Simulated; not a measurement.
# ZnS (zincblende type): Wannier inputs, tried as typed, part 2 of 2

Which of these Wannier inputs for ZnS (zincblende type) end well? Each is run as it stands.

Plane waves, PAW; the settings change from run to run, as each input shows. The steps go on from the part before.

### Step 4. Input 3

File input.yaml:

```yaml
crystal:
  lattice:
    - [0.0, 2.6940858343, 2.6940858343]
    - [2.6940858343, 0.0, 2.6940858343]
    - [2.6940858343, 2.6940858343, 0.0]
  atoms:
    - { symbol: Zn, position: [0.0, 0.0, 0.0] }
    - { symbol: S, position: [0.25, 0.25, 0.25] }
kpoints:
  mp_grid: { grid: [6, 6, 6] }
  band_path:
    path:
      - [[0.0, 0.0, 0.0], [-0.5, -0.5, -1.037860548998e-33], [-0.375, -0.375, 0.25]]
      - [[-0.375, 2.90583890163e-17, 0.375], [0.0, 0.0, 0.0], [-4.187404962937e-18, -4.187404962937e-18, 0.5], [-0.5, -0.25, 0.25], [-0.5, -0.5, -1.037860548998e-33]]
    npoints: 10
hamiltonian:
  xc: r2scan
scf:
  occupations: { method: fixed }
  n_extra_bands: 8
output:
  forces: false
  stress: false
  eigenvalues: true
  wannier:
    kmesh: [6, 6, 6]
    projections: [{ species: Zn, l: d, shell: 3 }, { species: S, l: p, shell: 3 }]
    minimise: true
    write_hr: true
    conv_tol: 1.0e-08
    max_iter: 3000
    disentanglement: { window: [-4.37, 17.33], frozen_window: [-0.37, 9.33] }
```

Run with:

```sh
$ dft run input.yaml --threads 4 --pin off --max-ram 3686MiB --backend cpu --events-out ev --progress --plain --runs-dir out
```

What it wrote:

```text
Warning: RAYON_NUM_THREADS=4 ignored (pool sized by the plan → 4); use --threads N
scf.n_extra_bands = 8 over 9 filled bands (N_el = 18.0): the run solves 17 bands
Engine: dft, aarch64-unknown-linux-gnu
Pseudopotentials: kind: paw
Pseudopotential: Zn, paw, valence charge 12, recommended cutoff 500 eV (meta_gga), Zn.paw
Pseudopotential: S, paw, valence charge 6, recommended cutoff 500 eV (meta_gga), S.paw
Functional definition: r2SCAN
  parameter k0 = 0.174
  parameter k1 = 0.065
  parameter a1 = 4.9479
  exchange = r2scan_x(k0 = k0, k1 = k1, a1 = a1)
  correlation = r2scan_c
Crystal: 2 atoms, lattice volume = 39.108 Å³
Basis set: ecut = 500 eV, 965 PW (Γ), exchange–correlation on 120×120×120 points (64 copies of the dense FFT grid, shifted against one another)
Bands: 17, of which v1, the nominal top of the filled ones, is band 9 counted from 1 (8 counted from 0)
Symmetry: 24 space group operations
Space group: F-43m (ITA 216), of the structure as read, at distance tolerance 3.4e-5 Å
k-points: 16 of 216 (time reversal used)
Non-local potential: Zn, projectors of the file, l = 0: 2, l = 1: 2, l = 2: 3, l = 3: 1
Non-local potential: S, projectors of the file, l = 0: 2, l = 1: 2, l = 2: 2
PAW form: soft (Blöchl's): semilocal exchange-correlation on the pseudo side does not see the compensation charge
PAW frozen core: Zn, regenerated for the run's functional (the file was generated under x = pbe(κ = 0.804, μ = 0.2195149727645171), c = pbe(β = 0.06672455060314922))
PAW frozen core: S, regenerated for the run's functional (the file was generated under x = pbe(κ = 0.804, μ = 0.2195149727645171), c = pbe(β = 0.06672455060314922))
PAW one-centre angular grid: Zn, 590 points (default); XC on 261 of its mesh's 2673 points in the sphere
PAW one-centre angular grid: S, 302 points (default); XC on 160 Gauss nodes
Initial density: superposition of atomic densities (neutral atoms: chi_scale 0, normalization atom), corrected by the library's trained network
Initial wavefunctions: pseudopotential atomic-orbital guess
Functional: x = r2scan, c = r2scan; τ floored in thin density (d = 2e-4 eV/Å³)
SCF iter   1: F=—  HF=-4233.449954 eV  |F-HF|=—  |Δ(HF+E_count)|=         —  Δρ=1.56e-2  dr2=4.70e-2  dr2_τ=6.70e-3  ethr=1.77e-3  ⟨swp⟩=4.6  Hψ=1305  notcnv=0  defer=89
preconditioner: auto → none  [insulator: Δε(μ)=2.688 eV  Ē_g=16.586 eV  n_scr=14 (ndim 8)  ℏωp=25.2 eV  f_vac=0.026  ε∞_Penn≈3.3]
SCF iter   2: F=—  HF=-4233.452845 eV  |F-HF|=—  |Δ(HF+E_count)|=   2.89e-3  Δρ=4.66e-3  dr2=8.42e-3  dr2_τ=3.46e-4  ethr=2.61e-4  ⟨swp⟩=2.4  Hψ=574  notcnv=0  defer=92
SCF iter   3: F=—  HF=-4233.447619 eV  |F-HF|=—  |Δ(HF+E_count)|=   5.23e-3  Δρ=2.92e-3  dr2=1.37e-3  dr2_τ=8.48e-6  ethr=4.68e-5  ⟨swp⟩=2.4  Hψ=397  notcnv=0  defer=92
SCF iter   4: F=—  HF=-4233.447936 eV  |F-HF|=—  |Δ(HF+E_count)|=   3.17e-4  Δρ=2.26e-4  dr2=3.22e-5  dr2_τ=1.57e-6  ethr=7.62e-6  ⟨swp⟩=2.9  Hψ=565  notcnv=0  defer=92
SCF iter   5: F=—  HF=-4233.447931 eV  |F-HF|=—  |Δ(HF+E_count)|=   5.81e-6  Δρ=1.09e-4  dr2=4.19e-6  dr2_τ=4.94e-8  ethr=1.79e-7  ⟨swp⟩=2.1  Hψ=263  notcnv=0  defer=53
SCF iter   6: F=-4233.447930 eV  HF=-4233.447930 eV  |F-HF|=6.68e-9  |Δ(HF+E_count)|=   3.07e-7  Δρ=7.80e-6  dr2=1.51e-8  dr2_τ=1.85e-9  ethr=5.56e-10  ⟨swp⟩=6.6  Hψ=1585  notcnv=0
SCF 1 converged in 6 iterations: F = -4233.447930 eV  dr2 = 1.51e-8
NSCF: frozen V_eff on 62 k-points
NSCF: frozen V_eff on 19 k-points
the Wannier pass solved 19 of the 216 points of its mesh, and has the states at the others by symmetry: states obtained by the crystal's operations at points that were solved too leave a residual of 2.08e-13 eV (read by the count's bands and the next), within 6.67e-6 eV
NSCF: frozen V_eff on 19 k-points
the Wannier pass solved 19 of the 216 points of its mesh, and has the states at the others by symmetry: states obtained by the crystal's operations at points that were solved too leave a residual of 3.21e-13 eV (read by the count's bands and the next), within 6.67e-6 eV
SCF converged after 6 iterations
Free energy (F): -4233.447930 eV
Harris-Foulkes:  -4233.447930 eV  (|F-HF|=6.68e-9)
Internal energy: -4233.447930 eV  (E = F + TS)
E sigma→0 (E₀):  -4233.447930 eV
Fermi energy:    5.626219 eV
--- Per-component energies (eV) ---
  E_band       = -1.002133
  E_kinetic    = 237.591806
  E_local      = -2040.856360  (includes V_loc(G=0)·N_el)
  E_nonlocal   = 646.589605
  E_hartree    = 856.286709
  E_xc         = -215.812565
  E_vxc        = -148.262566  (∫ρ·V_xc dr)
  E_paw        = -2459.893435  (= ΣΔE_a)
  E_vpaw       = -415.973204  (= ΣTr[D̂ρ^β])
  E_aug_tail   = -0.000074  (compensation charges beyond the density's cutoff)
  E_vtau       = 7.336005  (kinetic-family band-sum trace: ∫τ·v_τ [+ j·A + Jᵃ·Aᵃ] dr)
  E_ewald      = -1257.061230
  E_core_change = -0.292385  (= ΣΔE_core)
  E_smearing   = -0.000000  (= −TS)
  E_closure    = -0.000000  (closes the sum)
  Σ components = -4233.447930   (vs F -4233.447930, Δ=0.00e0)
--- Band table (eV; the first three rows and the last of 16) ---
  k-point 0: bands = ["-8.1144", "-0.9079", "-0.9079", "-0.9079", "-0.3584", "-0.3584", "5.6262", "5.6262", "5.6262", "8.3309", "12.4894", "12.4894", "12.4894", "17.8019", "17.8019", "18.2280", "20.9080"]
  k-point 1: bands = ["-7.9036", "-0.8975", "-0.8702", "-0.8702", "-0.3602", "-0.3602", "3.9490", "5.3713", "5.3713", "9.4111", "12.4822", "12.9057", "12.9057", "17.0246", "17.0246", "18.9919", "20.5954"]
  k-point 2: bands = ["-7.4261", "-0.8059", "-0.8059", "-0.7285", "-0.3462", "-0.3462", "1.6490", "4.9254", "4.9254", "9.5936", "13.1266", "13.1266", "14.0298", "17.6825", "17.6825", "18.0925", "23.7612"]
  k-point 15: bands = ["-6.8197", "-0.8013", "-0.5870", "-0.4913", "-0.3349", "0.0050", "0.9531", "2.9000", "2.9230", "10.8030", "11.4613", "15.2121", "15.2494", "18.9469", "20.0012", "21.1886", "21.2988"]
Error: a combination of the trial orbitals is all but absent from the optimal subspace at ik = 0: its weight there is 1.8e-15 of the largest combination's or less, which the computation cannot tell from zero, so that the projections give no starting gauge (the trial orbitals are those of output.wannier.projections, and ik = 0 is k-point 1 of the .win and .amn files); move output.wannier.disentanglement.frozen_window, whose bands are always kept in the subspace
```

Wall time 3.1 s (4 threads of Arm Neoverse V2, shared host); peak memory 0.47 GiB.

Diagnosis: The run stopped with an error. Some combination of the trial orbitals has almost no weight, at one k point, in the states chosen from the window. To mend it, choose trial orbitals that match the bands, or move the windows as the message advises.

### Step 5. How the runs ended

This closing draws on all 2 parts.

| input | settings | ended | fault | time |
| --- | --- | --- | --- | --- |
| 1 | PBE, 8 functions, 6×6×6, window -20.1 to 24.05 eV, frozen -0.1 to 9.55 eV | stopped by an error | some combination of the trial orbitals has almost no weight, at one k point, in the states chosen from the window | 12 s |
| 2 | PBE, 8 functions, 6×6×6, window -4.1 to 17.05 eV, frozen -0.1 to 9.05 eV | stopped by an error | some combination of the trial orbitals has almost no weight, at one k point, in the states chosen from the window | 1.9 s |
| 3 | r2SCAN, 8 functions, 6×6×6, window -4.37 to 17.33 eV, frozen -0.37 to 9.33 eV | stopped by an error | some combination of the trial orbitals has almost no weight, at one k point, in the states chosen from the window | 3.1 s |

In words: 3 stopped by an error. No run passed without a fault or warning, so no result is quoted.
